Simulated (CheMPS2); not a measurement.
# SnTe (SMILES [Sn][Te]) at DMRG/STO-6G

What is the vertical electron affinity of SnTe at DMRG/STO-6G? 

Program for the calculation: CheMPS2 1.8.12.

2 further runs of the same task are left out: 2 set aside as unsound or not needed.

## Step 1: Starting point

SnTe: 2 atoms, total charge 0, spin state singlet. As SMILES, `[Sn][Te]`. The coordinates come from a PBE0-D4/def2-TZVP relaxation.

Bond lengths: Sn1–Te2 2.518 Å.

## Step 2: A single-point energy at DMRG/STO-6G

prepare.py

```python
import numpy as np
from pyscf import ao2mo, cc, dft, gto, lo, mcscf, mp, scf
from pyscf.tools import fcidump

mol = gto.M(atom="""
Sn
Te 1 2.51789
""", basis="sto-6g", charge=0, verbose=3, max_memory=2000)
print("nao                      = %d" % (mol.nao))
mf = scf.RHF(mol)
mf.conv_tol = 1e-10
mf.max_cycle = 200
mf.kernel()
if not mf.converged:
    mf = mf.newton().run(mf.mo_coeff, mf.mo_occ)
print(f"E(HF)                    = {mf.e_tot:.10f}")
# single-reference ladder for comparison
ref = mf
pt = mp.MP2(ref, frozen=36).run()
mycc = cc.CCSD(ref, frozen=36)
mycc.max_cycle = 150
mycc.kernel()
print(f"E(MP2)                   = {pt.e_tot:.10f}")
if mycc.converged:
    print(f"CCSD total energy        = {mycc.e_tot:.10f}")
    print(f"CCSD(T) total energy     = {mycc.e_tot + mycc.ccsd_t():.10f}")
    print("T1 diagnostic            = %.4f" % (mycc.get_t1_diagnostic()))
# a few density functionals on the same geometry and basis
ks = dft.RKS(mol, xc="bhandhlyp").set(conv_tol=1e-9, verbose=3).run()
if ks.converged:
    print(f"E(BHLYP)                 = {ks.e_tot:.8f}")
ks = dft.RKS(mol, xc="lda,vwn5").set(conv_tol=1e-9, verbose=3).run()
if ks.converged:
    print("E(SVWN5)                 = %.8f" % (ks.e_tot))
ks = dft.RKS(mol, xc="pbe").set(conv_tol=1e-9, verbose=3).run()
if ks.converged:
    print("E(PBE)                   = %.8f" % (ks.e_tot))
# localise doubly occupied and virtual orbitals apart
mo = mf.mo_coeff.copy()
for a, b in ((36, 51), (51, 54)):
    if b - a > 1:
        mo[:, a:b] = lo.PM(mol, mo[:, a:b]).kernel()
mf.mo_coeff = mo
# FCIDUMP for the DMRG program
cas = mcscf.CASCI(mf, 18, 30)
h1, ecore = cas.get_h1eff()
fcidump.from_integrals("FCIDUMP", h1, cas.get_h2eff(), 18, 30, nuc=ecore, ms=0)
# FCI check
ci = mcscf.CASCI(mf, 18, (15, 15))
ci.fix_spin_(ss=0)
ci.fcisolver.conv_tol = 1e-10
ci.fcisolver.max_cycle = 200
ci.kernel()
print(f"exact diagonalisation    = {ci.e_tot:.10f}")
```

chemps2.input

```
FCIDUMP = FCIDUMP
GROUP = 0
MULTIPLICITY = 1
NELECTRONS = 30
IRREP = 0
EXCITATION = 0
SWEEP_STATES = 50, 100, 200, 400, 400
SWEEP_ENERGY_CONV = 1e-04, 1e-04, 1e-04, 1e-04, 1e-06
SWEEP_MAX_SWEEPS = 3, 2, 3, 2, 6
SWEEP_NOISE_PREFAC = 0.5, 0.05, 0.05, 0.005, 0.0
SWEEP_DVDSON_RTOL = 1e-04, 1e-04, 1e-04, 1e-04, 1e-05
NOCC = 0
NACT = 18
NVIR = 0
MOLCAS_FIEDLER = FALSE
PRINT_CORR = TRUE
TMP_FOLDER = .
```

Launch:

```bash
$ python prepare.py && chemps2 --file=chemps2.input
```

What it wrote:

```text
$ python prepare.py
nao                      = 54
converged SCF energy = -12575.07696348
E(HF)                    = -12575.0769634800
E(RMP2) = -12575.1349001604  E_corr = -0.057936680422696
E(SCS-RMP2) = -12575.1352815539  E_corr = -0.0583180739212732
E(CCSD) = -12575.14250378936  E_corr = -0.0655403094030437
E(MP2)                   = -12575.1349001604
CCSD total energy        = -12575.1425037894
CCSD(T) correction = -0.00739637124186306
CCSD(T) total energy     = -12575.1499001606
T1 diagnostic            = 0.0227
converged SCF energy = -12579.7747998066
E(BHLYP)                 = -12579.77479981
converged SCF energy = -12567.5816968014
E(SVWN5)                 = -12567.58169680
converged SCF energy = -12578.3198561945
E(PBE)                   = -12578.31985619

WARN: Initial orbitals are close to convergence. Adding a small perturbation.

[... 71 lines left out ...]
***     Minimum energy           = -12575.1497759237
[... 45 lines left out ...]
***     Minimum energy           = -12575.1507806736
[... 15 lines left out ...]
***     Maximum discarded weight during the last sweep     = 7.24315695909444e-06
[... 13 lines left out ...]
***     Maximum discarded weight = 7.65575934832446e-08
[... 20 lines left out ...]
***     Minimum energy           = -12575.150808219
[... 15 lines left out ...]
***     Maximum discarded weight = 0
[... 20 lines left out ...]
***     Minimum energy           = -12575.1508082375
[... 15 lines left out ...]
***     Maximum discarded weight during the last sweep     = 1.2834203639094e-38
[... 133 lines left out ...]
   Columns 1 to 8

    0           0.000002    0.000002    0.000000    0.000056    0.000009    0.000001    0.000015
    0.000002    0           0.000000    0.000001    0.000001    0.000000    0.000000    0.000000
    0.000002    0.000000    0           0.000001    0.000001    0.000000    0.000000    0.000001
[... 14 lines of this table left out ...]
    0.000337    0.000006    0.000006    0.000002    0.000067    0.000085    0.000009    0.000145

   Columns 9 to 16

    0.000001    0.000001    0.000345    0.000120    0.000239    0.000033    0.000034    0.000053
    0.000000    0.000015    0.000003    0.000001    0.000002    0.000125    0.000010    0.000128
    0.000015    0.000000    0.000003    0.000001    0.000002    0.000010    0.000077    0.000016
[... 14 lines of this table left out ...]
    0.000061    0.000061    0.067590    0.023365    0.006666    0.011491    0.011491    0.012456

   Columns 17 to 18

    0.000051    0.000337
    0.000016    0.000006
    0.000130    0.000006
[... 12 lines of this table left out ...]
    0.034579    0.012456
    0           0.012456
    0.012456    0

--------------------------------------------------------
```

It took 2.8 min on 1 thread of Arm Neoverse V2, shared host; peak memory 0.3 GiB.

## Step 3: The doublet anion: a single-point energy at DMRG/STO-6G

prepare.py

```python
from pyscf import ao2mo, cc, dft, gto, mcscf, mp, scf
from pyscf.tools import fcidump

geom = """
Sn     0.000000     0.000000     0.009440
Te     0.000000     0.000000     2.527330
"""
mol = gto.M(
    atom=geom,
    basis="sto-6g",
    charge=-1,
    spin=1,
    verbose=4,
)
print("nao = %d" % (mol.nao))
mf = scf.ROHF(mol)
mf.conv_tol = 1e-10
mf.max_cycle = 200
mf.kernel()
if not mf.converged:
    mf = mf.newton().run(mf.mo_coeff, mf.mo_occ)
print("E(HF) = %.10f" % (mf.e_tot))
ref = scf.UHF(mol).run(mf.make_rdm1(), conv_tol=1e-10)
pt = mp.MP2(ref, frozen=36).run()
mycc = cc.CCSD(ref, frozen=36)
mycc.max_cycle = 150
mycc.kernel()
print(f"MP2 total energy = {pt.e_tot:.10f}")
if mycc.converged:
    print("CCSD total energy = %.10f" % (mycc.e_tot))
    print(f"E(CCSD(T)) = {mycc.e_tot + mycc.ccsd_t():.10f}")
ks = dft.UKS(mol, xc="bhandhlyp").set(conv_tol=1e-9, verbose=3).run(mf.make_rdm1())
if ks.converged:
    print("E(BHLYP) = %.8f" % (ks.e_tot))
ks = dft.UKS(mol, xc="lda,vwn5").set(conv_tol=1e-9, verbose=3).run(mf.make_rdm1())
if ks.converged:
    print("E(SVWN5) = %.8f" % (ks.e_tot))
ks = dft.UKS(mol, xc="pbe").set(conv_tol=1e-9, verbose=3).run(mf.make_rdm1())
if ks.converged:
    print("E(PBE) = %.8f" % (ks.e_tot))
occ_no, mo = mcscf.addons.make_natural_orbitals(mp.MP2(mf.to_uhf(), frozen=36).run())
mf.mo_coeff = mo
cas = mcscf.CASCI(mf, 18, 31)
h1, ecore = cas.get_h1eff()
fcidump.from_integrals("FCIDUMP", h1, cas.get_h2eff(), 18, 31, nuc=ecore, ms=1)
ci = mcscf.CASCI(mf, 18, (16, 15))
ci.fix_spin_(ss=0.75)
ci.fcisolver.conv_tol = 1e-10
ci.fcisolver.max_cycle = 200
ci.kernel()
print("E(FCI) = %.10f" % (ci.e_tot))
```

chemps2.input

```
FCIDUMP = FCIDUMP
GROUP = 0
MULTIPLICITY = 2
NELECTRONS = 31
IRREP = 0
EXCITATION = 0
SWEEP_STATES = 400, 800, 800
SWEEP_ENERGY_CONV = 1e-05, 1e-05, 1e-07
SWEEP_MAX_SWEEPS = 4, 4, 6
SWEEP_NOISE_PREFAC = 0.05, 0.005, 0.0
SWEEP_DVDSON_RTOL = 3e-05, 3e-05, 3e-06
NOCC = 0
NACT = 18
NVIR = 0
MOLCAS_FIEDLER = TRUE
PRINT_CORR = FALSE
TMP_FOLDER = .
```

Launch:

```bash
$ python prepare.py && chemps2 --file=chemps2.input
```

What it wrote:

```text
$ python prepare.py

[INPUT] verbose = 4
[INPUT] num. atoms = 2
[INPUT] num. electrons = 103
[INPUT] charge = -1
[INPUT] spin (= nelec alpha-beta = 2S) = 1
[INPUT] symmetry False subgroup None
[INPUT] Mole.unit = angstrom
[INPUT] Symbol           X                Y                Z      unit          X                Y                Z       unit  Magmom
[INPUT]  1 Sn     0.000000000000   0.000000000000   0.009440000000 AA    0.000000000000   0.000000000000   0.017839014616 Bohr   0.0
[INPUT]  2 Te     0.000000000000   0.000000000000   2.527330000000 AA    0.000000000000   0.000000000000   4.775961526397 Bohr   0.0

nuclear repulsion = 546.434017527374
number of shells = 22
number of NR pGTOs = 324
number of NR cGTOs = 54
basis = sto-6g
ecp = {}
CPU time:         0.50
nao = 54

[... 41 lines left out ...]
converged SCF energy = -12574.954656796
[... 102 lines left out ...]
MP2 total energy = -12574.9822326037
[... 26 lines left out ...]
SCF not converged.
[... 10 lines left out ...]
SCF not converged.
[... 15 lines left out ...]
sorting_mo_energy = False
[... 128 lines left out ...]
***     Minimum energy           = -12574.9942290158
[... 14 lines left out ...]
***     Minimum energy           = -12574.9942290158
[... 15 lines left out ...]
***     Maximum discarded weight = 0
[... 20 lines left out ...]
***     Minimum energy           = -12574.9942290167
[... 15 lines left out ...]
***     Maximum discarded weight during the last sweep     = 0
******************************************************************
```

Wall time 2.3 min (1 thread of Arm Neoverse V2, shared host); peak memory 0.29 GiB.

## Step 4: Summary of results

At DMRG/STO-6G, 36 core orbitals frozen:

```
                                          quantity            value
                  run 1, DMRG/STO-6G: total energy  -12575.15081 Eh
run 1, DMRG/STO-6G: T1 diagnostic of the CCSD step            0.023
                       doublet anion: total energy  -12574.99423 Eh
 vertical electron affinity (to the doublet anion)        -4.261 eV
```

The anion lies 4.26 eV (411 kJ/mol) above the neutral: the electron isn't bound at this level, and such a value depends on the basis. Without diffuse functions anions come out too high. In a minimal basis such a difference can be off by several eV, whatever the method. The T1 diagnostic (run 1, DMRG/STO-6G) of 0.023 is above the customary mark for such species, so a single reference may not serve. Relativity is left out (run 1, DMRG/STO-6G) although the molecule holds a heavy atom. Relativity is left out (doublet anion) although the molecule holds a heavy atom.
